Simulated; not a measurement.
# P16 sheet: levels of theory

Aim: for P16 sheet, compare levels of theory; the runs are relaxing the atoms and single point.

Method: DFT PBE+D3(BJ), scalar-relativistic, plane waves, PAW, and further levels as typed in the inputs.

## 1. The system as given

The structure is orthorhombic, space group Pbcm (No. 57). The conventional cell has a = 33.848 Å, b = 4.376 Å, c = 3.314 Å, α = 90.00°, β = 90.00°, γ = 90.00°. P (site symmetry m) is surrounded by 3 P at 2.22 to 2.24 Å.

Structure file:

```cif
data_structure
_symmetry_space_group_name_H-M 'P 1'
_symmetry_Int_Tables_number 1
_cell_length_a 3.3136
_cell_length_b 4.3763
_cell_length_c 33.8478
_cell_angle_alpha 90.000
_cell_angle_beta 90.000
_cell_angle_gamma 90.000
_cell_volume 490.84
loop_
_atom_site_label
_atom_site_type_symbol
_atom_site_fract_x
_atom_site_fract_y
_atom_site_fract_z
_atom_site_occupancy
P1 P 0.00000 0.08056 0.29930 1
P2 P 0.00000 0.91944 0.23635 1
P3 P 0.50000 0.58056 0.23635 1
P4 P 0.50000 0.41944 0.29930 1
P5 P 0.50000 0.08056 0.45409 1
P6 P 0.50000 0.91944 0.39113 1
P7 P 0.00000 0.58056 0.39113 1
P8 P 0.00000 0.41944 0.45409 1
P9 P 0.00000 0.08056 0.60887 1
P10 P 0.00000 0.91944 0.54591 1
P11 P 0.50000 0.58056 0.54591 1
P12 P 0.50000 0.41944 0.60887 1
P13 P 0.50000 0.08056 0.76365 1
P14 P 0.50000 0.91944 0.70070 1
P15 P 0.00000 0.58056 0.70070 1
P16 P 0.00000 0.41944 0.76365 1
```

## 2. Relaxing the atoms: P16 sheet, no spin

Contents of input.yaml:

```yaml
crystal:
  lattice:
    - [3.3136, 0.0, 0.0]
    - [0.0, 4.3763, 0.0]
    - [0.0, 0.0, 33.84780608]
  atoms:
    - { symbol: P, position: [0.0, 0.08056, 0.2993046597] }
    - { symbol: P, position: [0.0, 0.91944, 0.2363520986] }
    - { symbol: P, position: [0.5, 0.58056, 0.2363520986] }
    - { symbol: P, position: [0.5, 0.41944, 0.2993046597] }
    - { symbol: P, position: [0.5, 0.08056, 0.4540857403] }
    - { symbol: P, position: [0.5, 0.91944, 0.3911331792] }
    - { symbol: P, position: [0.0, 0.58056, 0.3911331792] }
    - { symbol: P, position: [0.0, 0.41944, 0.4540857403] }
    - { symbol: P, position: [0.0, 0.08056, 0.6088668208] }
    - { symbol: P, position: [0.0, 0.91944, 0.5459142597] }
    - { symbol: P, position: [0.5, 0.58056, 0.5459142597] }
    - { symbol: P, position: [0.5, 0.41944, 0.6088668208] }
    - { symbol: P, position: [0.5, 0.08056, 0.7636479014] }
    - { symbol: P, position: [0.5, 0.91944, 0.7006953403] }
    - { symbol: P, position: [0.0, 0.58056, 0.7006953403] }
    - { symbol: P, position: [0.0, 0.41944, 0.7636479014] }
  periodic: [true, true, false]
scf:
  occupations: { method: gaussian, width: 0.02 }
  n_extra_bands: 6
output:
  forces: true
  stress: false
  write_density: true
  write_potential: true
  elf: true
  volumetric_format: npy
kpoints:
  mp_grid: { grid: [12, 9, 1] }
hamiltonian:
  xc: pbe
  dispersion: d3bj
relax:
  f_tol: 0.006
  max_steps: 100
```

Command:

```
$ dft run input.yaml --threads 8 --pin off --max-ram 24576MiB --backend cpu --events-out ev --progress --plain --runs-dir out
```

The program printed (excerpt; [...] marks lines left out):

```text
Warning: crystal.periodic: the lattice vector that does not repeat stood 0.000° off the slab's normal, 33.848 Å along it as the deck builds it. The run solves the slab on a vector along the normal, 59.496 Å long, with every atom where it was (on the deck's vector they left 16.00 Å outside [...]
Warning: RAYON_NUM_THREADS=8 ignored (pool sized by the plan → 8); use --threads N
[...]
scf.n_extra_bands = 6 over 40 filled bands (N_el = 80.0): the run solves 46 bands
[...]
Pseudopotentials: kind: paw
Pseudopotential: P, paw, valence charge 5, recommended cutoff 420 eV (normal), P.paw
Functional definition: PBE
[...]
Crystal: 16 atoms, lattice volume = 862.764 Å³
Basis set: ecut = 420 eV, 16987 PW (Γ), exchange–correlation on 48×60×800 points (8 copies of the dense FFT grid, shifted against one another)
Bands: 46, of which v1, the nominal top of the filled ones, is band 40 counted from 1 (39 counted from 0)
Symmetry: 8 space group operations
Space group: Pbcm (ITA 57), of the structure as read, at distance tolerance 9.5e-5 Å
k-points: 35 of 108
[...]
SCF iter   1: F=—  HF=-12095.994600 eV  |F-HF|=—  |Δ(HF+E_count)|=         —  Δρ=1.47e-3  dr2=1.72e-1  ethr=1.77e-3  ⟨swp⟩=17.5  Hψ=12835  notcnv=0
[...]
relax step   1: F+E_penalty+E_count = -12095.97881053 eV  Δ(F+E_penalty+E_count) = +0.000e0 eV  max|allowed force component| = 1.206e-1 eV/Å  Δτ_max = 0.0000 Å  (8 SCF iters, dr2 threshold 9.00e-7 eV, accepted)
[...]
  the weakly bound empty levels are not read free of the cell's end (no_gap_told)
--- Relaxed structure (9 steps of the walk, 7 accepted, 0 SCFs on fresh bases) ---
  F+E_penalty+E_count = -12096.01244594 eV   max|allowed force component| = 5.504e-4 eV/Å
  cell:  # Å, volume = 862.7642 Å³
    - [3.3136, 0.0, 0.0]
    - [0.0, 4.3763, 0.0]
    - [0.0, 0.0, 59.49561215994464]
  atoms:
    - { symbol: P, position: [-4.440882569209839e-34, 0.07951440804942259, 0.1741133352736299] }
    - { symbol: P, position: [4.858634303736736e-34, 0.9196227035183259, 0.13818650367547813] }
    - { symbol: P, position: [0.4999999999999999, 0.580377296481674, 0.13818650367547813] }
    - { symbol: P, position: [0.4999999999999999, 0.4204855919505772, 0.1741133352736299] }
    - { symbol: P, position: [0.4999999999999999, 0.07951030387024495, 0.2596591748035758] }
    - { symbol: P, position: [0.4999999999999999, 0.9204435418024589, 0.22365120235662125] }
    - { symbol: P, position: [-8.727378627833651e-34, 0.579556458197541, 0.22365120235662125] }
    - { symbol: P, position: [2.0887586726344846e-35, 0.42048969612975484, 0.2596591748035758] }
    - { symbol: P, position: [8.627481473925045e-35, 0.07955645819754119, 0.3452614426466013] }
    - { symbol: P, position: [2.5337550855000923e-34, 0.920489696129755, 0.3092534701996467] }
    - { symbol: P, position: [0.4999999999999999, 0.5795103038702447, 0.3092534701996467] }
    - { symbol: P, position: [0.4999999999999999, 0.42044354180245863, 0.3452614426466013] }
    - { symbol: P, position: [0.4999999999999999, 0.08037729648167419, 0.43072614132774434] }
    - { symbol: P, position: [0.4999999999999999, 0.9204855919505776, 0.39479930972959254] }
    - { symbol: P, position: [-4.440882569209839e-34, 0.5795144080494224, 0.39479930972959254] }
    - { symbol: P, position: [1.3713154763817703e-34, 0.41962270351832565, 0.43072614132774434] }
```

Run time: 56 s. Hardware: 8 threads of Intel Xeon 6975P-C (Granite Rapids), shared host; peak memory 3 GiB.

The steps of the relaxation:

| step | E - E(step 1) (eV/cell) | largest force component (eV/Å) |
| --- | --- | --- |
| 1 | 0.0000 | 0.1206 |
| 2 | -0.0210 | 0.0638 |
| 3 | 0.0066 | 0.2052 |
| 4 | -0.0305 | 0.1095 |
| 5 | -0.0335 | 0.0034 |
| 6 | -0.0335 | 0.0034 |
| 7 | -0.0336 | 0.0088 |
| 8 | -0.0333 | 0.0321 |
| 9 | -0.0336 | 0.0006 |

Step 1 is the start. Steps 3, 8 were tried and not accepted.

Density in a lattice plane of the grid's cell (edges 4.38 and 59.50 Å, at 0.000 of the third edge), which holds P.

Ten even steps from ' ' (0.00 e/Å³) to '@' (0.81 e/Å³):
```
            
            
            
            
            
            
            
            
            
            
    ::--    
..  --**++==
##++--..  --
@@--    ::##
  --##@@--  
..    ....  
@@--    ::##
            
            
            
```
Columns run along the first of these edges and rows up along the second, over one cell in 6 and 20 even steps from the bottom left corner. Atoms in the plane (fractional): P at (0.08, 0.17), P at (0.92, 0.14), P at (0.58, 0.22), P at (0.42, 0.26), P at (0.08, 0.35), P at (0.92, 0.31), P at (0.58, 0.39), P at (0.42, 0.43).

ELF in the same plane.

Values, 12 rows by 6 columns:
```
0.00 0.00 0.00 0.00 0.00 0.00
0.00 0.00 0.00 0.00 0.00 0.00
0.00 0.00 0.00 0.00 0.00 0.00
0.00 0.00 0.00 0.00 0.00 0.00
0.00 0.00 0.00 0.00 0.00 0.00
0.00 0.00 0.00 0.00 0.00 0.00
0.05 0.30 0.63 0.89 0.56 0.08
0.87 0.59 0.36 0.06 0.06 0.56
0.07 0.42 0.49 0.79 0.59 0.05
0.61 0.34 0.47 0.08 0.05 0.63
0.01 0.00 0.00 0.00 0.00 0.00
0.00 0.00 0.00 0.00 0.00 0.00
```
Columns run along the first of these edges and rows up along the second, over one cell in 6 and 12 even steps from the bottom left corner. Atoms in the plane (fractional): P at (0.08, 0.17), P at (0.92, 0.14), P at (0.58, 0.22), P at (0.42, 0.26), P at (0.08, 0.35), P at (0.92, 0.31), P at (0.58, 0.39), P at (0.42, 0.43).

Both are smooth fields of the valence electrons: close to the nuclei they are not physical.

The highest ELF values outside the cores: 0.98 beside P, off the lines to its neighbours, 0.9 Å from P; 0.89 on the P–P line, 1.0 Å from P.

## 3. Single point: LDA

It takes the final geometry of step 2.

Contents of input.yaml:

```yaml
crystal:
  lattice:
    - [3.3136, 0.0, 0.0]
    - [0.0, 4.3763, 0.0]
    - [0.0, 0.0, 59.4956121599]
  atoms:
    - { symbol: P, position: [0.0, 0.079514408, 0.1741133353] }
    - { symbol: P, position: [0.0, 0.9196227035, 0.1381865037] }
    - { symbol: P, position: [0.5, 0.5803772965, 0.1381865037] }
    - { symbol: P, position: [0.5, 0.420485592, 0.1741133353] }
    - { symbol: P, position: [0.5, 0.0795103039, 0.2596591748] }
    - { symbol: P, position: [0.5, 0.9204435418, 0.2236512024] }
    - { symbol: P, position: [0.0, 0.5795564582, 0.2236512024] }
    - { symbol: P, position: [0.0, 0.4204896961, 0.2596591748] }
    - { symbol: P, position: [0.0, 0.0795564582, 0.3452614426] }
    - { symbol: P, position: [0.0, 0.9204896961, 0.3092534702] }
    - { symbol: P, position: [0.5, 0.5795103039, 0.3092534702] }
    - { symbol: P, position: [0.5, 0.4204435418, 0.3452614426] }
    - { symbol: P, position: [0.5, 0.0803772965, 0.4307261413] }
    - { symbol: P, position: [0.5, 0.920485592, 0.3947993097] }
    - { symbol: P, position: [0.0, 0.579514408, 0.3947993097] }
    - { symbol: P, position: [0.0, 0.4196227035, 0.4307261413] }
  periodic: [true, true, false]
scf:
  occupations: { method: gaussian, width: 0.01 }
  n_extra_bands: 6
output:
  eigenvalues: true
  eigenstates: { kpoints: [[0.0, 0.0, 0.0]], top_band: c7, e_range: [-3.5, 4] }
kpoints:
  mp_grid: { grid: [12, 9, 1] }
hamiltonian:
  xc: lda
```

Command:

```
$ dft run input.yaml --threads 8 --pin off --max-ram 24576MiB --backend cpu --events-out ev --progress --plain --runs-dir out
```

The program printed (excerpt; [...] marks lines left out):

```text
Warning: RAYON_NUM_THREADS=8 ignored (pool sized by the plan → 8); use --threads N
scf.n_extra_bands = 6 over 40 filled bands (N_el = 80.0): the run solves 46 bands
[...]
Pseudopotentials: kind: paw
Pseudopotential: P, paw, valence charge 5, recommended cutoff 420 eV (normal), P.paw
Functional definition: SPW92
[...]
Crystal: 16 atoms, lattice volume = 862.764 Å³
Basis set: ecut = 420 eV, 16987 PW (Γ)
Bands: 46, of which v1, the nominal top of the filled ones, is band 40 counted from 1 (39 counted from 0)
Symmetry: 8 space group operations
Space group: Pbcm (ITA 57), of the structure as read, at distance tolerance 9.5e-5 Å
k-points: 35 of 108
[...]
SCF iter   1: F=—  HF=-11614.874671 eV  |F-HF|=—  |Δ(HF+E_count)|=         —  Δρ=2.83e-3  dr2=2.00e-1  ethr=1.77e-3  ⟨swp⟩=18.2  Hψ=13048  notcnv=0
[...]
SCF iter   9: F=-11614.859310 eV  HF=-11614.859310 eV  |F-HF|=1.56e-8  |Δ(HF+E_count)|=   1.59e-9  Δρ=8.44e-7  dr2=2.23e-8  ethr=1.25e-10  ⟨swp⟩=15.9  Hψ=5514  notcnv=0
[...]
NSCF: frozen V_eff on 1 k-points
SCF converged after 9 iterations
Free energy (F): -11614.859310 eV
[...]
E sigma→0 (E₀):  -11614.859258 eV
Entropy (-TS):   -0.000105 eV (-0.007 meV/atom)
Fermi energy:    -4.665354 eV
[...]
--- Band table (eV; the first three rows and the last of 35) ---
[...]
```

Wall time 7.9 s (8 threads of Intel Xeon 6975P-C (Granite Rapids), shared host); peak memory 2.9 GiB.

## 4. Single point: PBE

It takes the final geometry of step 2.

Edit input.yaml of step 3 so:

```diff
@@ -32,2 +32,2 @@
 hamiltonian:
-  xc: lda
+  xc: pbe
```

Command:

```
$ dft run input.yaml --threads 8 --pin off --max-ram 24576MiB --backend cpu --events-out ev --progress --plain --runs-dir out
```

The program printed (excerpt; [...] marks lines left out):

```text
Warning: RAYON_NUM_THREADS=8 ignored (pool sized by the plan → 8); use --threads N
scf.n_extra_bands = 6 over 40 filled bands (N_el = 80.0): the run solves 46 bands
[...]
Pseudopotentials: kind: paw
Pseudopotential: P, paw, valence charge 5, recommended cutoff 420 eV (normal), P.paw
Functional definition: PBE
[...]
Crystal: 16 atoms, lattice volume = 862.764 Å³
Basis set: ecut = 420 eV, 16987 PW (Γ)
Bands: 46, of which v1, the nominal top of the filled ones, is band 40 counted from 1 (39 counted from 0)
Symmetry: 8 space group operations
Space group: Pbcm (ITA 57), of the structure as read, at distance tolerance 9.5e-5 Å
k-points: 35 of 108
[...]
SCF iter   1: F=—  HF=-12090.508201 eV  |F-HF|=—  |Δ(HF+E_count)|=         —  Δρ=1.40e-3  dr2=1.99e-1  ethr=1.77e-3  ⟨swp⟩=17.9  Hψ=12959  notcnv=0
[...]
SCF iter  10: F=-12090.493062 eV  HF=-12090.493062 eV  |F-HF|=2.66e-8  |Δ(HF+E_count)|=   1.09e-8  Δρ=8.69e-7  dr2=3.33e-8  ethr=1.25e-10  ⟨swp⟩=2.0  Hψ=2766  notcnv=0
[...]
NSCF: frozen V_eff on 1 k-points
SCF converged after 10 iterations
Free energy (F): -12090.493062 eV
[...]
E sigma→0 (E₀):  -12090.493008 eV
Entropy (-TS):   -0.000107 eV (-0.007 meV/atom)
Fermi energy:    -4.379041 eV
[...]
--- Band table (eV; the first three rows and the last of 35) ---
[...]
```

Run time: 8.4 s. Hardware: 8 threads of Intel Xeon 6975P-C (Granite Rapids), shared host; peak memory 3 GiB.

## 5. Single point: r2SCAN

It takes the final geometry of step 2.

Edit input.yaml of step 4 so:

```diff
@@ -29,2 +29,6 @@
   eigenstates: { kpoints: [[0.0, 0.0, 0.0]], top_band: c7, e_range: [-3.5, 4] }
+  write_density: true
+  write_potential: true
+  elf: true
+  volumetric_format: npy
 kpoints:
@@ -32,2 +36,2 @@
 hamiltonian:
-  xc: pbe
+  xc: r2scan
```

Command:

```
$ dft run input.yaml --threads 8 --pin off --max-ram 24576MiB --backend cpu --events-out ev --progress --plain --runs-dir out
```

The program printed (excerpt; [...] marks lines left out):

```text
[...]
NSCF: frozen V_eff on 1 k-points
WARN: The output density's exchange-correlation potential varies sharply where the density is thin. Do not read a vacuum level from v_tot or v_xc, or from such a field of the output density. On a cell that repeats whose density bears no net charge and no dipole along the vacuum's axis use [...]
SCF converged after 8 iterations
Free energy (F): -12146.160166 eV
[...]
E sigma→0 (E₀):  -12146.160094 eV
Entropy (-TS):   -0.000144 eV (-0.009 meV/atom)
Fermi energy:    -4.366312 eV
[...]
--- Band table (eV; the first three rows and the last of 35) ---
[...]
```

It took 20 s on 8 threads of Intel Xeon 6975P-C (Granite Rapids), shared host; peak memory 5.3 GiB.

Density in a lattice plane of the grid's cell (edges 4.38 and 59.50 Å, at 0.000 of the third edge), which holds P.

Ten even steps from ' ' (0.00 e/Å³) to '@' (0.81 e/Å³):
```
            
            
            
            
            
            
            
            
            
            
    ::--    
..  --**++==
##++--..  --
@@--    ::**
  --##@@--  
..    ....  
@@--    ::**
            
            
            
```
Columns run along the first of these edges and rows up along the second, over one cell in 6 and 20 even steps from the bottom left corner. Atoms in the plane (fractional): P at (0.08, 0.17), P at (0.92, 0.14), P at (0.58, 0.22), P at (0.42, 0.26), P at (0.08, 0.35), P at (0.92, 0.31), P at (0.58, 0.39), P at (0.42, 0.43).

ELF in the same plane.

Ten even steps from '0' (0.00) to '9' (0.96):
```
000000
000000
000000
000000
000000
000000
000000
000000
000000
000000
017980
007315
614009
990035
044860
210530
960036
300000
000000
000000
```
Columns run along the first of these edges and rows up along the second, over one cell in 6 and 20 even steps from the bottom left corner. Atoms in the plane (fractional): P at (0.08, 0.17), P at (0.92, 0.14), P at (0.58, 0.22), P at (0.42, 0.26), P at (0.08, 0.35), P at (0.92, 0.31), P at (0.58, 0.39), P at (0.42, 0.43).

Both are smooth fields of the valence electrons: close to the nuclei they are not physical.

The highest ELF values outside the cores: 0.98 beside P, off the lines to its neighbours, 0.9 Å from P; 0.90 on the P–P line, 1.0 Å from P.

## 6. Single point: HSE06, mesh 8×6×1

It takes the final geometry of step 2.

Edit input.yaml of step 5 so:

```diff
@@ -29,9 +29,5 @@
   eigenstates: { kpoints: [[0.0, 0.0, 0.0]], top_band: c7, e_range: [-3.5, 4] }
-  write_density: true
-  write_potential: true
-  elf: true
-  volumetric_format: npy
 kpoints:
-  mp_grid: { grid: [12, 9, 1] }
+  mp_grid: { grid: [8, 6, 1] }
 hamiltonian:
-  xc: r2scan
+  xc: hse06
```

Command:

```
$ dft run input.yaml --threads 8 --pin off --max-ram 24576MiB --backend cpu --events-out ev --progress --plain --runs-dir out
```

The program printed (excerpt; [...] marks lines left out):

```text
Warning: RAYON_NUM_THREADS=8 ignored (pool sized by the plan → 8); use --threads N
scf.n_extra_bands = 6 over 40 filled bands (N_el = 80.0): the run solves 46 bands
[...]
Pseudopotentials: kind: paw
Pseudopotential: P, paw, valence charge 5, recommended cutoff 420 eV (normal), P.paw
Functional definition: HSE06
[...]
Crystal: 16 atoms, lattice volume = 862.764 Å³
Basis set: ecut = 420 eV, 16987 PW (Γ)
Bands: 46, of which v1, the nominal top of the filled ones, is band 40 counted from 1 (39 counted from 0)
Symmetry: 8 space group operations
Space group: Pbcm (ITA 57), of the structure as read, at distance tolerance 9.5e-5 Å
k-points: 20 of 48
[...]
SCF iter   1: F=—  HF=-12090.462007 eV  |F-HF|=—  |Δ(HF+E_count)|=         —  Δρ=1.50e-3  dr2=2.01e-1  ethr=1.77e-3  ⟨swp⟩=11.3  Hψ=5483  notcnv=0
[...]
Frozen-core exchange: fock
[...]
SCF 2 stopped early in 9 iterations: F = -12097.616839 eV  dr2 = 1.05e-5
hybrid outer 1: dexx = +6.463e-2 eV, tail = 1.15e-4 eV
[...]
Frozen-core exchange: fock
[...]
SCF iter   5: F=-12097.617232 eV  HF=-12097.617232 eV  |F-HF|=3.02e-8  |Δ(HF+E_count)|=   1.63e-6  Δρ=2.90e-6  dr2=9.94e-8  ethr=6.78e-12  ⟨swp⟩=6.9  Hψ=4336  notcnv=0  defer=1
[...]
hybrid outer 2: dexx = +2.818e-5 eV, tail = 2.12e-7 eV, Δε = 3.09e-3 eV (about 1.30e-4 eV left of the loop's levels)
NSCF: frozen V_eff on 1 k-points
hybrid SCF converged: 2 outer / 14 inner (+15 warm-up), last move |dexx| = 2.82e-5 eV, tail = 2.12e-7 eV
Stability not checked: this state was not tested for a lower state beside it, because the functional holds exact exchange (a hybrid, or Hartree-Fock), whose exchange loop this test does not read (fock_operator; see scf.lower_state_search)
Free energy (F): -12097.617232 eV
Frozen-core exchange: fock
[...]
E sigma→0 (E₀):  -12097.617232 eV
Fermi energy:    -4.335316 eV
[...]
--- Band table (eV; the first three rows and the last of 20) ---
[...]
  the weakly bound empty levels are not read free of the cell's end (exact_exchange)
```

Wall time 8.3 min (8 threads of Intel Xeon 6975P-C (Granite Rapids), shared host); peak memory 22 GiB.

## 7. Results

| step | level | k mesh | energy (eV) | gap on the mesh (eV) | time |
| --- | --- | --- | --- | --- | --- |
| 2 | PBE+D3(BJ) | 12×9×1 | -12096.012 | 0.00 | 56 s |
| 3 | LDA | 12×9×1 | -11614.859 | 0.00 | 7.9 s |
| 4 | PBE | 12×9×1 | -12090.493 | 0.00 | 8.4 s |
| 5 | r2SCAN | 12×9×1 | -12146.160 | 0.00 | 20 s |
| 6 | HSE06 | 8×6×1 | -12097.617 | 0.40 | 8.3 min |

Totals of different systems or levels have different zeros; only balanced differences at one level mean anything.

**Reading.** The rows set the runs side by side; convergence of the settings was not tested in this session.
